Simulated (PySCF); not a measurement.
# C₇H₁₃N: NMR shifts and electronic excitations in gas and solvents, part 2 of 2

PySCF 2.14.0. Atoms count from 0. Earlier steps stand in the parts before.

### Step 5. TDDFT and polarisability: B3LYP/def2-SVPD

Job settings and geometry (Å):

```
{"job": {"kind": "uv", "xc": "B3LYP", "basis": "def2-SVPD", "dynamic": true, "nstates": 6, "ntriplets": 0}, "charge": 0, "multiplicity": 1}
C      2.189078    -0.337552     0.731084
C      1.201394    -0.518348    -0.406730
C      0.548132     0.790403    -0.930626
C     -0.944188     0.441692    -0.892025
C     -1.418696     0.464854     0.578528
C     -0.796923    -0.841395     1.127463
C     -0.045913    -1.375097    -0.109699
N     -0.892770    -0.983589    -1.242273
H      2.539444    -1.306024     1.121432
H      1.753157     0.226247     1.571083
H      3.074573     0.221073     0.390750
H      1.718229    -1.010616    -1.245157
H      0.871795     1.017862    -1.956053
H      0.784465     1.661815    -0.300454
H     -1.566383     1.032020    -1.579956
H     -2.518238     0.448110     0.636702
H     -1.080142     1.364416     1.115306
H     -0.149770    -0.685120     2.002580
H     -1.572950    -1.561093     1.432025
H      0.164164    -2.454307    -0.081113
H     -1.818111    -1.406719    -1.162659
```

With the program's defaults for keys left out, this is: TDDFT B3LYP/def2-SVPD, vertical, gas phase, core orbitals frozen in the response.

Log:

```text
coarse grid: 16728 points
cycle   1  E = -328.9649995546  dE =  8.617e-01  |g| = 4.895e-01  |ddm| = 9.190e+00
cycle   2  E = -328.9188876157  dE =  4.611e-02  |g| = 6.632e-01  |ddm| = 4.136e+00
cycle   3  E = -329.0307865621  dE = -1.119e-01  |g| = 8.031e-02  |ddm| = 2.446e+00
cycle   4  E = -329.0319904801  dE = -1.204e-03  |g| = 2.961e-02  |ddm| = 3.305e-01
cycle   5  E = -329.0321778907  dE = -1.874e-04  |g| = 9.626e-03  |ddm| = 9.701e-02
cycle   6  E = -329.0321992736  dE = -2.138e-05  |g| = 2.276e-03  |ddm| = 4.823e-02
cycle   7  E = -329.0322004489  dE = -1.175e-06  |g| = 4.845e-04  |ddm| = 7.245e-03
final grid: 159288 points
cycle   8  E = -329.0966349706  dE = -7.877e-05  |g| = 6.226e-03  |ddm| = 3.214e-01
cycle   9  E = -329.0966256937  dE =  9.277e-06  |g| = 8.736e-03  |ddm| = 3.719e-02
cycle  10  E = -329.0966452171  dE = -1.952e-05  |g| = 6.656e-04  |ddm| = 2.087e-02
cycle  11  E = -329.0966453058  dE = -8.878e-08  |g| = 2.352e-04  |ddm| = 3.047e-03
cycle  12  E = -329.0966453182  dE = -1.233e-08  |g| = 6.693e-05  |ddm| = 6.847e-04
cycle  13  E = -329.0966453191  dE = -9.848e-10  |g| = 2.273e-05  |ddm| = 3.666e-04
converged SCF energy = -329.0966453191

Static polarisability (au): isotropic 85.604, principal 81.107 84.917 90.788

Singlet excitations
state   eV       nm        f      main configurations
  1   5.9148    209.6   0.02005   H->L 0.94
  2   6.6376    186.8   0.00347   H->L+1 0.91
  3   6.8624    180.7   0.00490   H->L+2 0.91
  4   6.9711    177.9   0.00279   H->L+3 0.88
  5   7.3637    168.4   0.00886   H->L+4 0.85
  6   7.4312    166.8   0.00078   H-1->L 0.99
```

Run time: 60 s. Hardware: 1 thread of Intel Xeon 6975P-C, shared host; peak memory 1.1 GiB.

Frontier orbitals and where they lie:

```tsv
orbital	eV	atoms
HOMO−3	-8.91	C1 10 %, C0 10 %, C5 10 %
HOMO−2	-8.51	C2 20 %, C1 19 %, C0 9 %
HOMO−1	-7.96	C1 15 %, C6 12 %, C2 11 %
HOMO	-6.51	N7 62 %, C3 7 %, C6 7 %
LUMO	0.34	C4 8 %, C5 8 %, H20 8 %
LUMO+1	0.91	C0 19 %, H10 11 %, H8 10 %
LUMO+2	1.17	H16 14 %, H19 10 %, H13 10 %
```

With each of the 6 states as a Gaussian band of 0.4 eV half-width at 1/e, the curve within the window shown has maxima at 209 nm (ε 820), 173 nm (ε 530) L/(mol cm). Beyond the last state computed it falls off for lack of states. The curve at chosen wavelengths:

| nm | ε (L/mol/cm) |
| --- | --- |
| 160 | 177 |
| 163 | 306 |
| 166 | 424 |
| 169 | 498 |
| 172 | 525 |
| 174 | 527 |
| 177 | 516 |
| 180 | 491 |
| 183 | 448 |
| 186 | 394 |
| 189 | 349 |
| 192 | 340 |
| 195 | 384 |
| 197 | 444 |
| 200 | 563 |
| 203 | 689 |
| 206 | 783 |
| 209 | 818 |
| 212 | 785 |
| 215 | 696 |
| 218 | 572 |
| 220 | 483 |
| 223 | 355 |
| 226 | 245 |
| 229 | 160 |
| 232 | 100 |

Ground-state properties from the same run:

```tsv
property	computed
dipole moment (D)	1.10
polarisability (Å³)	12.69
HOMO–LUMO gap (eV)	6.85
−ε(HOMO) (eV)	6.51
C6 with itself (au)	3295
```

### Step 6. TDDFT and polarisability: B3LYP/def2-SVPD in acetone

The job, as its differences from that of step 5:

```diff
@@ -1,2 +1,2 @@
-{"job": {"kind": "uv", "xc": "B3LYP", "basis": "def2-SVPD", "dynamic": true, "nstates": 6, "ntriplets": 0}, "charge": 0, "multiplicity": 1}
+{"job": {"kind": "uv", "xc": "B3LYP", "basis": "def2-SVPD", "solvent": "acetone", "nstates": 6, "ntriplets": 0}, "charge": 0, "multiplicity": 1}
 C      2.189078    -0.337552     0.731084
```

Method: TDDFT B3LYP/def2-SVPD, vertical, IEF-PCM acetone (non-equilibrium linear response), core orbitals frozen in the response.

Log:

```text
coarse grid: 16728 points
cycle   1  E = -328.9741900979  dE =  8.531e-01  |g| = 4.760e-01  |ddm| = 9.185e+00
cycle   2  E = -328.9374900671  dE =  3.670e-02  |g| = 6.235e-01  |ddm| = 4.655e+00
cycle   3  E = -329.0365256782  dE = -9.904e-02  |g| = 7.230e-02  |ddm| = 2.619e+00
cycle   4  E = -329.0374764839  dE = -9.508e-04  |g| = 2.833e-02  |ddm| = 3.256e-01
cycle   5  E = -329.0376501363  dE = -1.737e-04  |g| = 8.477e-03  |ddm| = 9.601e-02
cycle   6  E = -329.0376667015  dE = -1.657e-05  |g| = 1.824e-03  |ddm| = 5.859e-02
cycle   7  E = -329.0376674272  dE = -7.257e-07  |g| = 3.232e-04  |ddm| = 4.998e-03
final grid: 159288 points
cycle   8  E = -329.1020478255  dE = -7.909e-05  |g| = 6.188e-03  |ddm| = 3.244e-01
cycle   9  E = -329.1020395198  dE =  8.306e-06  |g| = 8.486e-03  |ddm| = 3.923e-02
cycle  10  E = -329.1020580161  dE = -1.850e-05  |g| = 5.827e-04  |ddm| = 2.093e-02
cycle  11  E = -329.1020580806  dE = -6.457e-08  |g| = 2.288e-04  |ddm| = 2.749e-03
cycle  12  E = -329.1020580924  dE = -1.180e-08  |g| = 6.248e-05  |ddm| = 6.844e-04
cycle  13  E = -329.1020580933  dE = -8.739e-10  |g| = 1.995e-05  |ddm| = 4.651e-04
converged SCF energy = -329.1020580933

Static polarisability (au): isotropic 117.667, principal 115.315 117.697 119.989

Singlet excitations
state   eV       nm        f      main configurations
  1   6.1967    200.1   0.03235   H->L 0.94
  2   6.9123    179.4   0.00170   H->L+1 0.90
  3   7.1332    173.8   0.00403   H->L+2 0.60, H->L+3 0.36
  4   7.1898    172.4   0.00200   H->L+3 0.58, H->L+2 0.36
  5   7.4719    165.9   0.00077   H-1->L 0.98
  6   7.6327    162.4   0.01116   H->L+4 0.74, H->L+5 0.16
```

It took 53 s on 1 thread of Intel Xeon 6975P-C, shared host; peak memory 1.1 GiB.

In short: HOMO -6.61 eV, LUMO 0.52 eV; lowest singlet 6.20 eV.

### Step 7. Excited states and response: B3LYP/def2-SVPD in methanol

The job, as its differences from that of step 6:

```diff
@@ -1,2 +1,2 @@
-{"job": {"kind": "uv", "xc": "B3LYP", "basis": "def2-SVPD", "solvent": "acetone", "nstates": 6, "ntriplets": 0}, "charge": 0, "multiplicity": 1}
+{"job": {"kind": "uv", "xc": "B3LYP", "basis": "def2-SVPD", "solvent": "methanol", "nstates": 6, "ntriplets": 0}, "charge": 0, "multiplicity": 1}
 C      2.189078    -0.337552     0.731084
```

Method: TDDFT B3LYP/def2-SVPD, vertical, IEF-PCM methanol (non-equilibrium linear response), core orbitals frozen in the response.

Log:

```text
coarse grid: 16728 points
cycle   1  E = -328.9744741481  dE =  8.528e-01  |g| = 4.757e-01  |ddm| = 9.185e+00
cycle   2  E = -328.9380147499  dE =  3.646e-02  |g| = 6.225e-01  |ddm| = 4.676e+00
cycle   3  E = -329.0367322215  dE = -9.872e-02  |g| = 7.209e-02  |ddm| = 2.625e+00
cycle   4  E = -329.0376767247  dE = -9.445e-04  |g| = 2.834e-02  |ddm| = 3.264e-01
cycle   5  E = -329.0378505442  dE = -1.738e-04  |g| = 8.444e-03  |ddm| = 9.592e-02
cycle   6  E = -329.0378669734  dE = -1.643e-05  |g| = 1.822e-03  |ddm| = 5.945e-02
cycle   7  E = -329.0378676980  dE = -7.246e-07  |g| = 3.200e-04  |ddm| = 4.918e-03
final grid: 159288 points
cycle   8  E = -329.1022459861  dE = -7.910e-05  |g| = 6.186e-03  |ddm| = 3.246e-01
cycle   9  E = -329.1022377178  dE =  8.268e-06  |g| = 8.475e-03  |ddm| = 3.932e-02
cycle  10  E = -329.1022561732  dE = -1.846e-05  |g| = 5.803e-04  |ddm| = 2.094e-02
cycle  11  E = -329.1022562371  dE = -6.392e-08  |g| = 2.289e-04  |ddm| = 2.740e-03
cycle  12  E = -329.1022562490  dE = -1.182e-08  |g| = 6.241e-05  |ddm| = 6.863e-04
cycle  13  E = -329.1022562498  dE = -8.706e-10  |g| = 1.998e-05  |ddm| = 4.715e-04
converged SCF energy = -329.1022562498

Static polarisability (au): isotropic 118.969, principal 116.781 119.061 121.065

Singlet excitations
state   eV       nm        f      main configurations
  1   6.2080    199.7   0.03221   H->L 0.94
  2   6.9228    179.1   0.00156   H->L+1 0.90
  3   7.1439    173.6   0.00383   H->L+2 0.58, H->L+3 0.38
  4   7.1981    172.2   0.00190   H->L+3 0.56, H->L+2 0.38
  5   7.4744    165.9   0.00076   H-1->L 0.98
  6   7.6443    162.2   0.01102   H->L+4 0.73, H->L+5 0.16
```

It took 44 s on 1 thread of Intel Xeon 6975P-C, shared host; peak memory 1.1 GiB.

Key values: HOMO -6.62 eV, LUMO 0.53 eV; lowest singlet 6.21 eV.

### Step 8. Side by side: NMR shifts

Shifts (ppm) of some atoms, chosen among heavy atoms and hydrogens apart, with basis size and wall time:

```tsv
run	C6	C3	C2	C1	H11	H20	N7	functions	time
PBE0/pcSseg-1 in acetone	63.8	60.3	41.2	37.3	1.75	0.66	91.6	201	37 s
PBE0/pcSseg-1 in methanol	63.8	60.3	41.2	37.4	1.74	0.68	91.6	201	35 s
```

The continuum's effect on the ground state:

```tsv
solvent	ε	polarisation energy (Eh)	μ (D)
acetone	20.49	-0.0063	1.58
methanol	32.61	-0.0065	1.61
```

### Step 9. Run by run: electronic excitations

Excitations and ground-state properties, with basis size and wall time:

```tsv
run	lowest singlet (eV)	brightest (eV)	f	gap (eV)	α (Å³)	μ (D)	functions	time
B3LYP/def2-SVPD	5.91	5.91	0.020	6.85	12.69	1.10	264	60 s
B3LYP/def2-SVPD in acetone	6.20	6.20	0.032	7.13	17.44	1.68	264	53 s
B3LYP/def2-SVPD in methanol	6.21	6.21	0.032	7.14	17.63	1.71	264	44 s
```

The continuum's effect on the ground state:

```tsv
solvent	ε	polarisation energy (Eh)	μ (D)
acetone	20.49	-0.0064	1.68
methanol	32.61	-0.0067	1.71
```

### Step 10. Summary of results

What follows sums up all 2 parts.

```
                                                                       quantity                                                                 value
                                                                    point group                                                                    C1
                                           rotational constants (main isotopes)                                                  3.18, 2.10, 1.90 GHz
                                13C shifts against TMS (PBE0/pcSseg-1, acetone)                          63.8, 60.3, 41.2, 37.3, 34.3, 27.0, 18.8 ppm
1H shifts against TMS (PBE0/pcSseg-1, acetone, means over atoms taken as alike)  3.23, 3.06, 1.75, 1.69, 1.69, 1.33, 1.16, 1.15, 0.90, 0.66, 0.39 ppm
                                15N shifts against NH3 (PBE0/pcSseg-1, acetone)                                                              91.6 ppm
                                               lowest singlet (B3LYP/def2-SVPD)                                           5.91 eV (210 nm), f = 0.020
                                                       range of the shift of N7                                                      91.6 to 91.6 ppm
                                                    range of the lowest singlet                                                       5.91 to 6.21 eV
```

In words: Relaxing lowered the energy by 0.167 eV in 4 steps; the close pair that moved most is C2–C3, from 1.481 to 1.533 Å. No frequency check was run at this level, so the end point may be a saddle. The lowest singlet, at 5.91 eV, is HOMO→LUMO 0.94 and is weak. The continuum holds electrostatics alone: no hydrogen bonds to the solvent, and the gas-phase geometry is kept. The lowest singlet runs from 5.91 eV (B3LYP/def2-SVPD) to 6.21 eV (B3LYP/def2-SVPD in methanol), while the orbital gap spans 6.85 to 7.14 eV. The lowest state need not be the same one in every run.
